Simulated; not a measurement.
# CdF2: the cell at several levels of theory, part 2 of 2

Plane waves. The steps go on from the part before.

### 3 Relaxing with r2SCAN

It starts from the cell of step 2.

File input.yaml:

```yaml
crystal:
  lattice:
    - [0.0, 2.7404197564, 2.7404197564]
    - [2.7404197564, 0.0, 2.7404197564]
    - [2.7404197564, 2.7404197564, 0.0]
  atoms:
    - { symbol: Cd, position: [0.0, 0.0, 0.0] }
    - { symbol: F, position: [0.25, 0.25, 0.25] }
    - { symbol: F, position: [0.75, 0.75, 0.75] }
kpoints:
  mp_grid: { grid: [8, 8, 8] }
hamiltonian:
  xc: r2scan
scf:
  occupations: { method: fermi_dirac, width: 0.02 }
relax:
  f_tol: 0.005
  cell: {}
```

Launch:

```bash
$ dft run input.yaml --threads 2 --pin off --max-ram 2211MiB --backend cpu --events-out ev --progress --plain --runs-dir out
```

The log of the run:

```text
Warning: RAYON_NUM_THREADS=2 ignored (pool sized by the plan → 2); use --threads N
Engine: dft, aarch64-unknown-linux-gnu
Pseudopotentials: kind: paw
Pseudopotential: Cd, paw, valence charge 20, recommended cutoff 500 eV (meta_gga), Cd.paw
Pseudopotential: F, paw, valence charge 7, recommended cutoff 500 eV (meta_gga), F.paw
Functional definition: r2SCAN
  parameter k0 = 0.174
  parameter k1 = 0.065
  parameter a1 = 4.9479
  exchange = r2scan_x(k0 = k0, k1 = k1, a1 = a1)
  correlation = r2scan_c
Crystal: 3 atoms, lattice volume = 41.161 Å³
Basis set: ecut = 500 eV, 1037 PW (Γ), exchange–correlation on 120×120×120 points (64 copies of the dense FFT grid, shifted against one another)
Bands: 21, of which v1, the nominal top of the filled ones, is band 17 counted from 1 (16 counted from 0)
Symmetry: 48 space group operations
Space group: Fm-3m (ITA 225), of the structure as read, at distance tolerance 3.5e-5 Å
k-points: 29 of 512
Non-local potential: Cd, projectors of the file, l = 0: 3, l = 1: 2, l = 2: 2, l = 3: 1
Non-local potential: F, projectors of the file, l = 0: 2, l = 1: 2, l = 2: 1
PAW form: soft (Blöchl's): semilocal exchange-correlation on the pseudo side does not see the compensation charge
PAW frozen core: Cd, regenerated for the run's functional (the file was generated under x = pbe(κ = 0.804, μ = 0.2195149727645171), c = pbe(β = 0.06672455060314922))
PAW frozen core: F, regenerated for the run's functional (the file was generated under x = pbe(κ = 0.804, μ = 0.2195149727645171), c = pbe(β = 0.06672455060314922))
PAW one-centre angular grid: Cd, 590 points (default); XC on 160 Gauss nodes
PAW one-centre angular grid: F, 302 points (default); XC on 160 Gauss nodes
Initial density: superposition of atomic densities (neutral atoms: chi_scale 0, normalization atom), corrected by the library's trained network
Initial wavefunctions: pseudopotential atomic-orbital guess
Functional: x = r2scan, c = r2scan; τ floored in thin density (d = 2e-4 eV/Å³)
SCF iter   1: F=—  HF=-9889.318240 eV  |F-HF|=—  |Δ(HF+E_count)|=         —  Δρ=1.08e-2  dr2=3.87e-2  dr2_τ=7.24e-2  ethr=1.77e-3  ⟨swp⟩=5.1  Hψ=2583  notcnv=0
preconditioner: auto → none  [insulator: Δε(μ)=3.763 eV  Ē_g=17.303 eV  σ=0.020 eV  W_gap=1.00  n_scr=14 (ndim 8)  ℏωp=29.5 eV  f_vac=0.148  D(μ)=0.00/eV (n_scr^D=0)  ε∞_Penn≈3.9]
SCF iter   2: F=—  HF=-9889.344655 eV  |F-HF|=—  |Δ(HF+E_count)|=   2.64e-2  Δρ=6.61e-3  dr2=5.83e-3  dr2_τ=1.86e-3  ethr=1.14e-4  ⟨swp⟩=2.4  Hψ=1347  notcnv=0
SCF iter   3: F=—  HF=-9889.343902 eV  |F-HF|=—  |Δ(HF+E_count)|=   7.52e-4  Δρ=2.41e-3  dr2=1.03e-3  dr2_τ=2.64e-4  ethr=1.71e-5  ⟨swp⟩=2.1  Hψ=1090  notcnv=0
SCF iter   4: F=—  HF=-9889.343945 eV  |F-HF|=—  |Δ(HF+E_count)|=   4.25e-5  Δρ=7.23e-4  dr2=1.07e-4  dr2_τ=1.33e-5  ethr=3.02e-6  ⟨swp⟩=2.0  Hψ=880  notcnv=0
SCF iter   5: F=—  HF=-9889.343940 eV  |F-HF|=—  |Δ(HF+E_count)|=   4.77e-6  Δρ=1.07e-4  dr2=2.69e-6  dr2_τ=5.26e-7  ethr=3.14e-7  ⟨swp⟩=3.0  Hψ=1228  notcnv=0
SCF iter   6: F=—  HF=-9889.343926 eV  |F-HF|=—  |Δ(HF+E_count)|=   1.44e-5  Δρ=3.36e-5  dr2=3.70e-7  dr2_τ=2.73e-8  ethr=7.91e-9  ⟨swp⟩=2.2  Hψ=967  notcnv=0
SCF iter   7: F=-9889.343926 eV  HF=-9889.343926 eV  |F-HF|=3.93e-9  |Δ(HF+E_count)|=   2.52e-8  Δρ=5.14e-6  dr2=7.88e-9  dr2_τ=6.73e-10  ethr=2.94e-10  ⟨swp⟩=4.0  Hψ=1888  notcnv=0
SCF 1 converged in 7 iterations: F = -9889.343926 eV  dr2 = 7.88e-9
relax step   1: F+E_penalty+E_count = -9889.34392555 eV  Δ(F+E_penalty+E_count) = +0.000e0 eV  max|allowed force component| = 3.469e-18 eV/Å  Δτ_max = 0.0000 Å  P = -5.098 GPa  Ω = 41.161 Å³  (7 SCF iters, dr2 threshold 1.00e-7 eV, accepted)
Crystal: 3 atoms, lattice volume = 39.046 Å³
Basis set: ecut = 500 eV, 965 PW (Γ), exchange–correlation on 120×120×120 points (64 copies of the dense FFT grid, shifted against one another)
Initial density: handed on by an earlier stage of this run
Initial wavefunctions: those handed on with the density
iter 1 solved again at ethr=7.29e-5 eV; its pass at ethr=3.10e-3 eV (dr2=2.48e-2 eV) is discarded
SCF iter   1: F=—  HF=-9889.308102 eV  |F-HF|=—  |Δ(HF+E_count)|=         —  Δρ=6.39e-3  dr2=2.45e-2  dr2_τ=1.03e-1  ethr=7.29e-5  ⟨swp⟩=1.4  Hψ=3094  notcnv=0
automatic band count: iteration 1 solves 20 bands in place of 21: the levels show a gap, and the empty bands left out lie too high to hold charge; the band table lists the bands solved (type scf.n_extra_bands for more)
preconditioner: auto → none  [insulator: Δε(μ)=3.684 eV  Ē_g=16.669 eV  σ=0.020 eV  W_gap=1.00  n_scr=14 (ndim 8)  ℏωp=30.3 eV  f_vac=0.142  D(μ)=0.00/eV (n_scr^D=0)  ε∞_Penn≈4.3]
SCF iter   2: F=—  HF=-9889.381765 eV  |F-HF|=—  |Δ(HF+E_count)|=   7.37e-2  Δρ=5.25e-3  dr2=5.50e-3  dr2_τ=8.00e-4  ethr=7.20e-5  ⟨swp⟩=3.0  Hψ=1119  notcnv=0
SCF iter   3: F=—  HF=-9889.380483 eV  |F-HF|=—  |Δ(HF+E_count)|=   1.28e-3  Δρ=1.35e-3  dr2=4.20e-4  dr2_τ=8.35e-5  ethr=1.62e-5  ⟨swp⟩=2.2  Hψ=1166  notcnv=0
SCF iter   4: F=—  HF=-9889.380453 eV  |F-HF|=—  |Δ(HF+E_count)|=   3.09e-5  Δρ=4.08e-4  dr2=3.36e-5  dr2_τ=6.41e-6  ethr=1.23e-6  ⟨swp⟩=2.0  Hψ=1073  notcnv=0
SCF iter   5: F=—  HF=-9889.380443 eV  |F-HF|=—  |Δ(HF+E_count)|=   9.16e-6  Δρ=5.05e-5  dr2=3.15e-7  dr2_τ=1.09e-7  ethr=9.90e-8  ⟨swp⟩=2.0  Hψ=1073  notcnv=0
SCF iter   6: F=-9889.380444 eV  HF=-9889.380444 eV  |F-HF|=1.85e-8  |Δ(HF+E_count)|=   3.06e-7  Δρ=1.01e-5  dr2=2.77e-8  dr2_τ=1.94e-9  ethr=8.82e-10  ⟨swp⟩=4.0  Hψ=1856  notcnv=0
SCF 2 converged in 6 iterations: F = -9889.380444 eV  dr2 = 2.77e-8
relax step   2: F+E_penalty+E_count = -9889.38044370 eV  Δ(F+E_penalty+E_count) = -3.652e-2 eV  max|allowed force component| = 3.508e-17 eV/Å  Δτ_max = 0.0000 Å  P = +0.174 GPa  Ω = 39.046 Å³  energy of the carried Pulay correction = +2.184e-3 eV  (6 SCF iters, dr2 threshold 3.00e-7 eV, accepted)
Crystal: 3 atoms, lattice volume = 39.112 Å³
iter 1 solved again at ethr=9.37e-8 eV; its pass at ethr=3.10e-3 eV (dr2=3.19e-5 eV) is discarded
SCF iter   1: F=—  HF=-9889.380324 eV  |F-HF|=—  |Δ(HF+E_count)|=         —  Δρ=2.13e-4  dr2=2.67e-5  dr2_τ=1.10e-4  ethr=9.37e-8  ⟨swp⟩=2.1  Hψ=3004  notcnv=0
automatic band count: iteration 1 solves 20 bands in place of 21: the levels show a gap, and the empty bands left out lie too high to hold charge; the band table lists the bands solved (type scf.n_extra_bands for more)
preconditioner: auto → none  [insulator: Δε(μ)=3.796 eV  Ē_g=16.576 eV  σ=0.020 eV  W_gap=1.00  n_scr=14 (ndim 8)  ℏωp=30.3 eV  f_vac=0.144  D(μ)=0.00/eV (n_scr^D=0)  ε∞_Penn≈4.3]
SCF iter   2: F=—  HF=-9889.380407 eV  |F-HF|=—  |Δ(HF+E_count)|=   8.32e-5  Δρ=1.83e-4  dr2=6.71e-6  dr2_τ=9.33e-7  ethr=7.85e-8  ⟨swp⟩=2.0  Hψ=954  notcnv=0
SCF iter   3: F=—  HF=-9889.380406 eV  |F-HF|=—  |Δ(HF+E_count)|=   1.63e-6  Δρ=4.47e-5  dr2=4.85e-7  dr2_τ=8.76e-8  ethr=1.97e-8  ⟨swp⟩=2.0  Hψ=937  notcnv=0
SCF iter   4: F=-9889.380406 eV  HF=-9889.380406 eV  |F-HF|=3.22e-10  |Δ(HF+E_count)|=   6.13e-8  Δρ=1.24e-5  dr2=3.23e-8  dr2_τ=6.07e-9  ethr=2.22e-10  ⟨swp⟩=4.0  Hψ=1943  notcnv=0
SCF 3 converged in 4 iterations: F = -9889.380406 eV  dr2 = 3.23e-8
relax step   3: F+E_penalty+E_count = -9889.38040556 eV  Δ(F+E_penalty+E_count) = +3.815e-5 eV  max|allowed force component| = 3.007e-17 eV/Å  Δτ_max = 0.0000 Å  P = -0.018 GPa  Ω = 39.112 Å³  energy of the carried Pulay correction = +2.114e-3 eV  (4 SCF iters, dr2 threshold 7.54e-8 eV, accepted)
Initial wavefunctions: pseudopotential atomic-orbital guess (no wavefunctions were taken with the density)
iter 1 solved again at ethr=2.22e-8 eV; its pass at ethr=3.10e-3 eV (dr2=7.55e-6 eV) is discarded
SCF iter   1: F=—  HF=-9889.378071 eV  |F-HF|=—  |Δ(HF+E_count)|=         —  Δρ=2.58e-4  dr2=2.79e-6  dr2_τ=1.30e-5  ethr=2.22e-8  ⟨swp⟩=3.0  Hψ=4216  notcnv=0
preconditioner: auto → none  [insulator: Δε(μ)=3.794 eV  Ē_g=17.596 eV  σ=0.020 eV  W_gap=1.00  n_scr=14 (ndim 8)  ℏωp=30.3 eV  f_vac=0.145  D(μ)=0.00/eV (n_scr^D=0)  ε∞_Penn≈4.0]
SCF iter   2: F=—  HF=-9889.378078 eV  |F-HF|=—  |Δ(HF+E_count)|=   6.56e-6  Δρ=1.25e-4  dr2=7.40e-7  dr2_τ=1.12e-6  ethr=8.20e-9  ⟨swp⟩=2.7  Hψ=930  notcnv=0
SCF iter   3: F=—  HF=-9889.378079 eV  |F-HF|=—  |Δ(HF+E_count)|=   1.23e-6  Δρ=4.38e-5  dr2=3.77e-7  dr2_τ=5.91e-8  ethr=2.18e-9  ⟨swp⟩=2.0  Hψ=986  notcnv=0
SCF iter   4: F=—  HF=-9889.378079 eV  |F-HF|=—  |Δ(HF+E_count)|=   8.81e-8  Δρ=4.65e-6  dr2=1.58e-9  dr2_τ=2.61e-9  ethr=1.11e-9  ⟨swp⟩=2.0  Hψ=975  notcnv=0
SCF iter   5: F=—  HF=-9889.378079 eV  |F-HF|=—  |Δ(HF+E_count)|=   3.28e-9  Δρ=1.72e-6  dr2=2.80e-10  dr2_τ=3.34e-10  ethr=4.65e-12  ⟨swp⟩=2.0  Hψ=974  notcnv=0
SCF iter   6: F=-9889.378079 eV  HF=-9889.378079 eV  |F-HF|=9.09e-12  |Δ(HF+E_count)|=  5.58e-10  Δρ=2.42e-7  dr2=1.47e-11  dr2_τ=1.05e-12  ethr=1.00e-12  ⟨swp⟩=3.0  Hψ=2697  notcnv=0
SCF 4 converged in 6 iterations: F = -9889.378079 eV  dr2 = 1.47e-11
relax step   4: F+E_penalty+E_count = -9889.37807865 eV  Δ(F+E_penalty+E_count) = +2.327e-3 eV  max|allowed force component| = 3.469e-17 eV/Å  Δτ_max = 0.0000 Å  P = +0.009 GPa  Ω = 39.112 Å³  stress off target by 8.84e-3 GPa  SCF on the basis re-selected at this cell (its energy is not comparable with the rows above)  (6 SCF iters)
basis re-selected at this cell: Δ(F+E_penalty+E_count) = +2.327e-3 eV, ΔP = +0.027 GPa vs the last step (what re-selecting the basis moved, of the pressure what is left beyond the Pulay correction that the steps carried, after the strain that the cell walked since its last selection, with what the two solves' SCF thresholds leave and, on support functions, any second-order correction that the steps lacked; it is no measure of the basis error at this ecutwfc). This SCF's stress stands 8.84e-3 GPa from its target on what of the cell is left free (relax.cell.stress_tol is 5.00e-2 GPa) and its largest allowed force component is 3.47e-17 eV/Å (relax.f_tol is 5.00e-3 eV/Å): within both
SCF converged after 6 iterations
Free energy (F): -9889.378079 eV
Harris-Foulkes:  -9889.378079 eV  (|F-HF|=9.09e-12)
Internal energy: -9889.378079 eV  (E = F + TS)
E sigma→0 (E₀):  -9889.378079 eV
Fermi energy:    7.792154 eV
--- Per-component energies (eV) ---
  E_band       = -519.693038
  E_kinetic    = 922.470271
  E_local      = -4241.934634  (includes V_loc(G=0)·N_el)
  E_nonlocal   = 184.172623
  E_hartree    = 1882.101521
  E_xc         = -326.085020
  E_vxc        = -476.247118  (∫ρ·V_xc dr)
  E_paw        = -4515.871117  (= ΣΔE_a)
  E_vpaw       = -705.967915  (= ΣTr[D̂ρ^β])
  E_aug_tail   = 0.002263  (compensation charges beyond the density's cutoff)
  E_vtau       = 33.608448  (kinetic-family band-sum trace: ∫τ·v_τ [+ j·A + Jᵃ·Aᵃ] dr)
  E_ewald      = -3793.606432
  E_core_change = -0.627554  (= ΣΔE_core)
  E_smearing   = -0.000000  (= −TS)
  E_closure    = -0.000000  (closes the sum)
  Σ components = -9889.378079   (vs F -9889.378079, Δ=0.00e0)
--- Forces (eV/Å), atoms counted from 1 ---
  atom   1  Cd     0.00000000    -0.00000000     0.00000000
  atom   2  F     -0.00000000    -0.00000000    -0.00000000
  atom   3  F      0.00000000     0.00000000     0.00000000
  max |Σ_I F_I| component: 1.16e-17 eV/Å
--- Stress (GPa, compression-positive) ---
        0.008841      -0.000000      -0.000000
       -0.000000       0.008841      -0.000000
       -0.000000      -0.000000       0.008841
  P = ⅓ Tr σ = 0.0088 GPa (0.088 kbar)
--- Relaxed structure (3 steps of the walk, 3 accepted, 1 SCFs on fresh bases) ---
  F+E_penalty+E_count = -9889.37807865 eV   max|allowed force component| = 3.469e-17 eV/Å   (the final SCF, on the basis selected at the relaxed cell)
  cell:  # Å, volume = 39.1119 Å³
    - [1.1209818472370299e-33, 2.6941776782504996, 2.6941776782504996]
    - [2.6941776782504996, 7.133520846053826e-34, 2.6941776782504996]
    - [2.6941776782504996, 2.6941776782504996, 3.0572232197373543e-34]
  atoms:
    - { symbol: Cd, position: [-6.717802935083467e-34, 3.917638068279088e-34, 4.179352823803943e-34] }
    - { symbol: F, position: [0.25, 0.25, 0.25] }
    - { symbol: F, position: [0.7500000000000001, 0.7500000000000001, 0.7500000000000001] }
```

It took 11 s on 2 threads of Arm Neoverse N1, shared host; peak memory 0.43 GiB.

Step by step:

| step | energy change (meV/atom) | largest force (eV/Å) | pressure (GPa) | volume (Å³/atom) |
| --- | --- | --- | --- | --- |
| 1 | 0.0 | 0.0000 | -5.10 | 13.720 |
| 2 | -12.2 | 0.0000 | 0.17 | 13.015 |
| 3 | -12.2 | 0.0000 | -0.02 | 13.037 |
| 4 | -11.4 | 0.0000 | 0.01 | 13.037 |

Step 4 solves the same cell on a plane-wave basis chosen anew, so the energy can jump there without a move.

The table lists every geometry solved, with passes on a fresh basis, whose energies don't compare exactly with the rows above.

```
                       before   after   change
                a (Å)   5.481   5.388  -1.69 %
     volume (Å³/atom)  13.720  13.037  -4.98 %
shortest distance (Å)   2.373   2.333  -1.69 %
          space group   Fm-3m   Fm-3m     same
```

### 4 The cells side by side

This closing draws on all 2 parts.

| level | a (Å) | volume (Å³/atom) | space group | SCF geometries |
| --- | --- | --- | --- | --- |
| PBE | 5.481 | 13.720 | Fm-3m | 13 |
| r2SCAN | 5.388 | 13.037 | Fm-3m | 4 |

**Reading.** From the start to the first minimum the volume moved by +67.7 %. The volume runs from r2SCAN (least) to PBE (most), a spread of 5.2 %, or 1.7 % in length if all axes shared it alike.
